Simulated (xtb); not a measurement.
**doublet GeSiH4ClF+: a chain of runs**

Wanted: a geometry optimisation (doublet GeSiH4ClF+, GFN2-xTB), then vibrational wavenumbers (doublet GeSiH4ClF+, GFN2-xTB) of ClFGeH4Si. 

Program for the calculation: xtb 6.7.1.

5 further runs of the same task are left out: 5 set aside as unsound or not needed.

### Step 1. The molecule

The species is GeSiH4ClF+ (8 atoms), meant as a doublet with charge +1. As SMILES of the parent species, `F[SiH](Cl)[GeH3]`. Geometry: a rough force-field guess. That shape belongs to the parent species and isn't relaxed for this state. The run starts from this shape.

Bond lengths: F1–Si2 1.745 Å, Si2–Cl3 2.093 Å, Si2–Ge4 2.236 Å, Si2–H5 1.458 Å, Ge4–H6 1.586 Å, Ge4–H7 1.561 Å, Ge4–H8 1.569 Å. Some angles: F1–Si2–Cl3 109.2°, F1–Si2–Ge4 110.8°, Cl3–Si2–Ge4 108.1°, F1–Si2–H5 109.5°, Cl3–Si2–H5 109.3°, Ge4–Si2–H5 109.8°, Si2–Ge4–H6 111.4°, Si2–Ge4–H7 111.1°, Si2–Ge4–H8 110.8°, H6–Ge4–H7 107.5°.

### Step 2. A geometry optimisation at GFN2-xTB (ALPB dmso) (run 1)

input.xyz

```xyz
8

F      1.732200    -1.394400     0.884700
Si     1.095900     0.086900     0.215900
Cl     2.001700     0.451300    -1.635400
Ge    -1.110600    -0.070700    -0.107800
H      1.384800     1.193200     1.120300
H     -1.878000    -0.332700     1.254900
H     -1.453300    -1.249600    -1.072600
H     -1.680400     1.258900    -0.715700
```

The run is started by

```bash
$ xtb input.xyz -c 1 --uhf 1 --opt vtight --alpb dmso --dipole -P 1 | tee xtb.out
```

The program printed:

```text
* xtb version 6.7.1
[...]
      * Solvation model:               ALPB
        Solvent                        dmso
[...]
        Solvent mass                       7.8130E+01 g/mol
[...]
          :  # basis functions                  38          :
[...]
          :  # electrons                        25          :
[...]
          :  Hamiltonian                  GFN2-xTB          :
[...]
          :  net charge                          1          :
          :  unpaired electrons                  1          :
[...]
   *** convergence criteria satisfied after 21 iterations ***
[...]
   *** GEOMETRY OPTIMIZATION CONVERGED AFTER 25 ITERATIONS ***
[...]
   *** convergence criteria satisfied after 3 iterations ***
[...]
         ::                     SUMMARY                     ::
         :::::::::::::::::::::::::::::::::::::::::::::::::::::
         :: total energy             -14.665173653510 Eh    ::
         :: total w/o Gsasa/hb       -14.658268494827 Eh    ::
         :: gradient norm              0.000094779875 Eh/a0 ::
         :: HOMO-LUMO gap              4.451950429538 eV    ::
         ::.................................................::
         :: SCC energy               -14.719119568504 Eh    ::
         :: -> isotropic ES            0.117300242104 Eh    ::
         :: -> anisotropic ES         -0.009808970640 Eh    ::
         :: -> anisotropic XC         -0.008417661471 Eh    ::
         :: -> dispersion             -0.004330958111 Eh    ::
         :: -> Gsolv                  -0.076640875865 Eh    ::
         ::    -> Gelec               -0.069735717182 Eh    ::
         ::    -> Gsasa               -0.011681622979 Eh    ::
         ::    -> Ghb                 -0.002418229753 Eh    ::
         ::    -> Gshift               0.007194694049 Eh    ::
[...]
        13        1.0000           -0.4340740             -11.8118 (HOMO)
        14                         -0.2704679              -7.3598 (LUMO)
[...]
     #   Z          covCN         q      C6AA      α(0)
     1   9 F        0.705    -0.185    11.090     3.932
     2  14 Si       3.257     0.562   126.000    23.139
     3  17 Cl       0.806     0.023    98.412    15.176
     4  32 Ge       3.641     0.076   170.675    23.472
     5   1 H        0.920     0.156     1.352     1.819
     6   1 H        0.938     0.129     1.544     1.943
     7   1 H        0.938     0.122     1.595     1.975
     8   1 H        0.938     0.118     1.631     1.997
[...]
     #   Z sym  total        # sym  WBO       # sym  WBO       # sym  WBO
 ---------------------------------------------------------------------------
     1   9 F    1.331 --     2 Si   1.207
     2  14 Si   3.926 --     3 Cl   1.415     1 F    1.207     5 H    0.807
                             4 Ge   0.432
     3  17 Cl   1.589 --     2 Si   1.415
     4  32 Ge   3.020 --     8 H    0.826     7 H    0.823     6 H    0.820
                             2 Si   0.432
     5   1 H    0.970 --     2 Si   0.807
     6   1 H    0.982 --     4 Ge   0.820
     7   1 H    0.984 --     4 Ge   0.823
     8   1 H    0.985 --     4 Ge   0.826
 ---------------------------------------------------------------------------
[...]
molecular dipole:
                 x           y           z       tot (Debye)
 q only:       -0.009       0.870       0.037
   full:        0.478       0.812      -0.508       2.721
molecular quadrupole (traceless):
[...]
          | TOTAL ENERGY              -14.665173653510 Eh   |
          | GRADIENT NORM               0.000094779875 Eh/α |
          | HOMO-LUMO GAP               4.451950429538 eV   |
           -------------------------------------------------
[...]
```

Standard error:

```text
normal termination of xtb
```

It also wrote xtbopt.xyz:

```text
8
 energy: -14.665173653510 gnorm: 0.000094779875 xtb: 6.7.1
F            1.55035046711001       -1.21349877674857        0.88238855504156
Si           1.26594904632234        0.18402023706112        0.16771768359093
Cl           1.99466974190265        0.22531407811462       -1.65045101035984
Ge          -1.25546611226299       -0.08564323457545       -0.14372670868649
H            1.38988087010023        1.17760359529625        1.22554176317140
H           -1.74199091076694       -0.30508160990373        1.25942198959792
H           -1.44305400705194       -1.26450480524860       -1.05026653679738
H           -1.66803909535334        1.22469051600433       -0.74632573555809
```

Wall time 0.41 s (1 thread of Intel Xeon Platinum 8259CL at 2.50GHz (Skylake/Cascade Lake), shared host).

Steps, from the record of the run:

| step | energy from the first frame kept (eV) |
| --- | --- |
| 0 | 0.0000 |
| 1 | -0.6970 |
| 2 | -0.8624 |
| 3 | -0.8967 |
| 4 | -0.9048 |
| 5 | -0.9065 |
| 6 | -0.9076 |
| 7 | -0.9081 |
| 8 | -0.9083 |
| 9 | -0.9084 |
| 10 | -0.9085 |
| 11 | -0.9085 |
| 12 | -0.9086 |
| 13 | -0.9086 |
| 14 | -0.9086 |
| 15 | -0.9087 |
| 16 | -0.9087 |
| 17 | -0.9088 |
| 18 | -0.9088 |
| 19 | -0.9088 |
| 20 | -0.9089 |
| 21 | -0.9089 |
| 22 | -0.9089 |
| 23 | -0.9089 |
| 24 | -0.9089 |

After the run. Bond lengths: F1–Si2 1.595 Å, Si2–Cl3 1.959 Å, Si2–Ge4 2.555 Å, Si2–H5 1.457 Å, Ge4–H6 1.501 Å, Ge4–H7 1.499 Å, Ge4–H8 1.500 Å. Some angles: F1–Si2–Cl3 111.6°, F1–Si2–Ge4 97.9°, Cl3–Si2–Ge4 104.8°, F1–Si2–H5 104.9°, Cl3–Si2–H5 128.9°, Ge4–Si2–H5 104.2°, Si2–Ge4–H6 102.8°, Si2–Ge4–H7 106.3°, Si2–Ge4–H8 103.2°, H6–Ge4–H7 114.2°.

### Step 3. Cation: the harmonic vibrations at GFN2-xTB (ALPB dmso) (run 2)

xtb.inp

```
$chrg 1
$spin 1
$end
```

mol.xyz

```xyz
8
start
F      1.55035    -1.21350     0.88239
Si     1.26595     0.18402     0.16772
Cl     1.99467     0.22531    -1.65045
Ge    -1.25547    -0.08564    -0.14373
H      1.38988     1.17760     1.22554
H     -1.74199    -0.30508     1.25942
H     -1.44305    -1.26450    -1.05027
H     -1.66804     1.22469    -0.74633
```

The run is started by

```bash
$ xtb mol.xyz --input xtb.inp --dipole --hess --gfn 2 --alpb dmso > out.txt
```

The program printed, shortened:

```text
* xtb version 6.7.1
[...]
      * Solvation model:               ALPB
        Solvent                        dmso
[...]
        Solvent mass                       7.8130E+01 g/mol
[...]
          :  # basis functions                  38          :
[...]
          :  # electrons                        25          :
[...]
          :  Hamiltonian                  GFN2-xTB          :
[...]
          :  net charge                          1          :
          :  unpaired electrons                  1          :
[...]
   *** convergence criteria satisfied after 16 iterations ***
[...]
         ::                     SUMMARY                     ::
         :::::::::::::::::::::::::::::::::::::::::::::::::::::
         :: total energy             -14.665173654051 Eh    ::
         :: total w/o Gsasa/hb       -14.658268521380 Eh    ::
         :: gradient norm              0.000094191140 Eh/a0 ::
         :: HOMO-LUMO gap              4.451940748436 eV    ::
         ::.................................................::
         :: SCC energy               -14.719120191260 Eh    ::
         :: -> isotropic ES            0.117300997787 Eh    ::
         :: -> anisotropic ES         -0.009808765825 Eh    ::
         :: -> anisotropic XC         -0.008417651587 Eh    ::
         :: -> dispersion             -0.004330954289 Eh    ::
         :: -> Gsolv                  -0.076640816954 Eh    ::
         ::    -> Gelec               -0.069735684283 Eh    ::
         ::    -> Gsasa               -0.011681617460 Eh    ::
         ::    -> Ghb                 -0.002418209260 Eh    ::
         ::    -> Gshift               0.007194694049 Eh    ::
[...]
        13        1.0000           -0.4340736             -11.8117 (HOMO)
        14                         -0.2704683              -7.3598 (LUMO)
[...]
molecular dipole:
                 x           y           z       tot (Debye)
 q only:       -0.009       0.870       0.037
   full:        0.478       0.812      -0.508       2.721
molecular quadrupole (traceless):
[...]
          | TOTAL ENERGY              -14.665173657674 Eh   |
          | TOTAL ENTHALPY            -14.623722762972 Eh   |
          | TOTAL FREE ENERGY         -14.666629545594 Eh   |
          | GRADIENT NORM               0.000094089749 Eh/α |
[...]
```

Standard error:

```text
normal termination of xtb
```

Wall time 0.65 s (1 thread of Intel Xeon Platinum 8259CL at 2.50GHz (Skylake/Cascade Lake), shared host).

### Step 4. Outcome

| quantity | value |
| --- | --- |
| run 1, GFN2-xTB: total energy at the end | -14.66517 Eh |
| run 1, GFN2-xTB: HOMO energy (partly filled) | -11.81 eV |
| run 1, GFN2-xTB: LUMO energy | -7.36 eV |
| run 1, GFN2-xTB: dispersion energy | -11.37 kJ/mol |
| run 1, GFN2-xTB: solvent term in the energy | -201.2 kJ/mol |
| run 1, GFN2-xTB: mean polarisability (D4 model) | 73.5 bohr³ |
| cation: total energy | -14.66517 Eh |
| cation: HOMO energy (partly filled) | -11.81 eV |
| cation: LUMO energy | -7.36 eV |
| cation: dispersion energy | -11.37 kJ/mol |
| cation: solvent term in the energy | -201.2 kJ/mol |
| cation: mean polarisability (D4 model) | 73.5 bohr³ |
| cation: lowest harmonic wavenumber | 59 cm⁻¹ |
| cation: highest harmonic wavenumber | 2243 cm⁻¹ |
| cation: zero-point energy | 85.4 kJ/mol |

What this shows: The optimisation (run 1, GFN2-xTB) took 25 steps and changed the energy by -0.909 eV. All 18 modes (cation) are real, so the shape is a minimum at this level.
